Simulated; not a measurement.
# H8OSi3: rigid torsion scan

Wanted for H8OSi3: a rigid torsion scan. SMILES: O[SiH]([SiH3])[SiH3].

Program: the Python package of the program. Level of theory: r2SCAN/6-31G*. These are calculated values, not measurements.

### 1 The structure

Bond lengths: O1–Si2 1.601 Å, Si2–Si3 2.297 Å, Si2–Si4 2.332 Å, O1–H5 1.019 Å, Si2–H6 1.504 Å, Si3–H7 1.545 Å, Si3–H8 1.430 Å, Si3–H9 1.528 Å, Si4–H10 1.455 Å, Si4–H11 1.549 Å, Si4–H12 1.445 Å. Angles (14 of 19 angles, heavy atoms first): O1–Si2–Si3 111.7°, O1–Si2–Si4 113.0°, Si3–Si2–Si4 104.6°, O1–Si2–H6 107.0°, Si3–Si2–H6 111.9°, Si4–Si2–H6 108.6°, Si2–O1–H5 119.0°, Si2–Si3–H7 109.0°, Si2–Si3–H8 112.2°, Si2–Si3–H9 111.8°, Si2–Si4–H10 108.9°, Si2–Si4–H11 107.0°, Si2–Si4–H12 111.3°, H7–Si3–H8 107.5°.

The script holds or builds the structure itself.

### 2 Script

The input, run_torsion.py:

```python
"""Energy of H8OSi3 as one group turns about a bond."""

import dft as az
from ase import Atoms

BASIS_SET = "6-31G*"
XC = "r2scan"
FMAX = 0.02

atoms = Atoms(["O", "Si", "Si", "Si", "H", "H", "H", "H", "H", "H", "H", "H"], positions=[
    [-1.5004, 1.3925, -0.5433],
    [-0.0926, 0.7801, -0.0905],
    [-0.2572, -0.3342, 1.9112],
    [0.7318, -0.8099, -1.5833],
    [-1.5111, 2.2244, -1.1318],
    [0.8826, 1.9233, -0.019],
    [1.1371, -0.8721, 2.3046],
    [-1.1429, -1.4542, 1.8339],
    [-0.6669, 0.6014, 3.0483],
    [0.7888, -0.2214, -2.9132],
    [-0.3029, -1.9613, -1.634],
    [2.0107, -1.3238, -1.1487],
])

# relax first, so that the scan starts from a minimum
first = (
    az.Crystal.molecule_from_ase(atoms).calculation()
    .basis(gaussian=BASIS_SET)  # atom-centred Gaussian functions
    .functional(XC)
    .relax(force_tolerance=FMAX, max_steps=80)  # relax until the tolerances are met
)
atoms.positions = first.run().report["positions_ang"]

start = atoms.get_dihedral(0, 1, 2, 6)
energies = {}
for turn in range(0, 121, 15):
    turned = atoms.copy()
    turned.set_dihedral(0, 1, 2, 6, start + turn, indices=[2, 6, 7, 8])
    setup = (
        az.Crystal.molecule_from_ase(turned).calculation()
        .basis(gaussian=BASIS_SET)
        .functional(XC)
    )
    energies[round((start + turn) % 360)] = setup.run().report["free_energy_ev"]
floor = min(energies.values())
print("dihedral O0-Si1-Si2-H6 (deg)   E - E(min) (kcal/mol)")
for angle, e in sorted(energies.items()):
    print(f"{angle:8d} {23.060548 * (e - floor):14.3f}  " + "#" * int(30 * (e - floor) / max(max(energies.values()) - floor, 1e-9)))
```

### 3 The input behind the calls

The package turns the script's settings into the engine's input (first run):

```yaml
crystal:
  periodic: [false, false, false]
  atoms:
    - { symbol: O, position_ang: [-1.5004, 1.3925, -0.5433] }
    - { symbol: Si, position_ang: [-0.0926, 0.7801, -0.0905] }
    - { symbol: Si, position_ang: [-0.2572, -0.3342, 1.9112] }
    - { symbol: Si, position_ang: [0.7318, -0.8099, -1.5833] }
    - { symbol: H, position_ang: [-1.5111, 2.2244, -1.1318] }
    - { symbol: H, position_ang: [0.8826, 1.9233, -0.019] }
    - { symbol: H, position_ang: [1.1371, -0.8721, 2.3046] }
    - { symbol: H, position_ang: [-1.1429, -1.4542, 1.8339] }
    - { symbol: H, position_ang: [-0.6669, 0.6014, 3.0483] }
    - { symbol: H, position_ang: [0.7888, -0.2214, -2.9132] }
    - { symbol: H, position_ang: [-0.3029, -1.9613, -1.634] }
    - { symbol: H, position_ang: [2.0107, -1.3238, -1.1487] }
basis:
  gaussian:
    orbitals: "6-31G*"
hamiltonian:
  xc: r2scan
relax:
  f_tol: 0.02
  max_steps: 80
```

### 4 Launch

Command:

```sh
> python run_torsion.py
```

The log of the run:

```text
dihedral O0-Si1-Si2-H6 (deg)   E - E(min) (kcal/mol)
     182          0.000
     197          0.157  ####
     212          0.527  ##############
     227          0.904  #########################
     242          1.075  ##############################
     257          0.947  ##########################
     272          0.605  ################
     287          0.257  #######
     302          0.106  ##
```

It took 2 min on 1 thread of Arm Neoverse V1, shared host; peak memory 0.23 GiB.

A comment line of the script is reworded here; the code is as run.

### 5 How the relaxation of run 0 went

The steps of the relaxation:

```csv
step,energy from step 1 (eV),largest force component (eV/Å)
1,0.0000,2.7035
2,-0.2905,1.3081
3,-0.3575,0.3601
4,-0.3751,0.1198
5,-0.3773,0.0487
6,-0.3793,0.0362
7,-0.3798,0.0520
8,-0.3799,0.0196
```

Step 1 is the start.

Before: Bond lengths: O1–Si2 1.601 Å, Si2–Si3 2.297 Å, Si2–Si4 2.332 Å, O1–H5 1.019 Å, Si2–H6 1.504 Å, Si3–H7 1.545 Å, Si3–H8 1.430 Å, Si3–H9 1.528 Å, Si4–H10 1.455 Å, Si4–H11 1.549 Å, Si4–H12 1.445 Å. Angles (14 of 19 angles, heavy atoms first): O1–Si2–Si3 111.7°, O1–Si2–Si4 113.0°, Si3–Si2–Si4 104.6°, O1–Si2–H6 107.0°, Si3–Si2–H6 111.9°, Si4–Si2–H6 108.6°, Si2–O1–H5 119.0°, Si2–Si3–H7 109.0°, Si2–Si3–H8 112.2°, Si2–Si3–H9 111.8°, Si2–Si4–H10 108.9°, Si2–Si4–H11 107.0°, Si2–Si4–H12 111.3°, H7–Si3–H8 107.5°.

After: Bond lengths: O1–Si2 1.680 Å, Si2–Si3 2.337 Å, Si2–Si4 2.349 Å, O1–H5 0.968 Å, Si2–H6 1.502 Å, Si3–H7 1.493 Å, Si3–H8 1.490 Å, Si3–H9 1.491 Å, Si4–H10 1.494 Å, Si4–H11 1.492 Å, Si4–H12 1.493 Å. Angles (14 of 19 angles, heavy atoms first): O1–Si2–Si3 106.3°, O1–Si2–Si4 112.9°, Si3–Si2–Si4 111.3°, O1–Si2–H6 111.4°, Si3–Si2–H6 108.3°, Si4–Si2–H6 106.6°, Si2–O1–H5 115.3°, Si2–Si3–H7 108.7°, Si2–Si3–H8 111.0°, Si2–Si3–H9 111.5°, Si2–Si4–H10 111.1°, Si2–Si4–H11 111.9°, Si2–Si4–H12 109.6°, H7–Si3–H8 108.3°.

Run 0 is this relaxation; the runs after it count from 1.

### 6 Run by run

From the records of these 9 runs:

| run | turn (°) | energy from run 1 (eV) | SCF cycles | CPU time (s) |
| --- | --- | --- | --- | --- |
| 1 | 0 | 0.0000 | 16 | 6.3 |
| 2 | 15 | 0.0068 | 16 | 6.3 |
| 3 | 30 | 0.0228 | 16 | 6.3 |
| 4 | 45 | 0.0392 | 16 | 6.3 |
| 5 | 60 | 0.0466 | 16 | 6.4 |
| 6 | 75 | 0.0411 | 16 | 6.3 |
| 7 | 90 | 0.0263 | 16 | 6.2 |
| 8 | 105 | 0.0111 | 16 | 6.2 |
| 9 | 120 | 0.0046 | 16 | 6.3 |

### 7 What came out

```
              quantity     value
         runs compared         9
       range of energy  0.047 eV
lowest point, turn (°)         0
```

The lowest point lies at a turn of 0°, the highest 0.047 eV (4.5 kJ/mol) above it at 60°. The grid can miss the true lowest and highest points, and the rest of the molecule is held rigid. Run 0: After 7 moves the largest shift is 0.314 Å, of atom 5 (H). The scan is rigid and the energies are electronic, in a modest basis. With rigid groups the curve can differ much from the relaxed path, the start wasn't checked as a minimum of this torsion, and equivalent turns needn't return to the same energy.
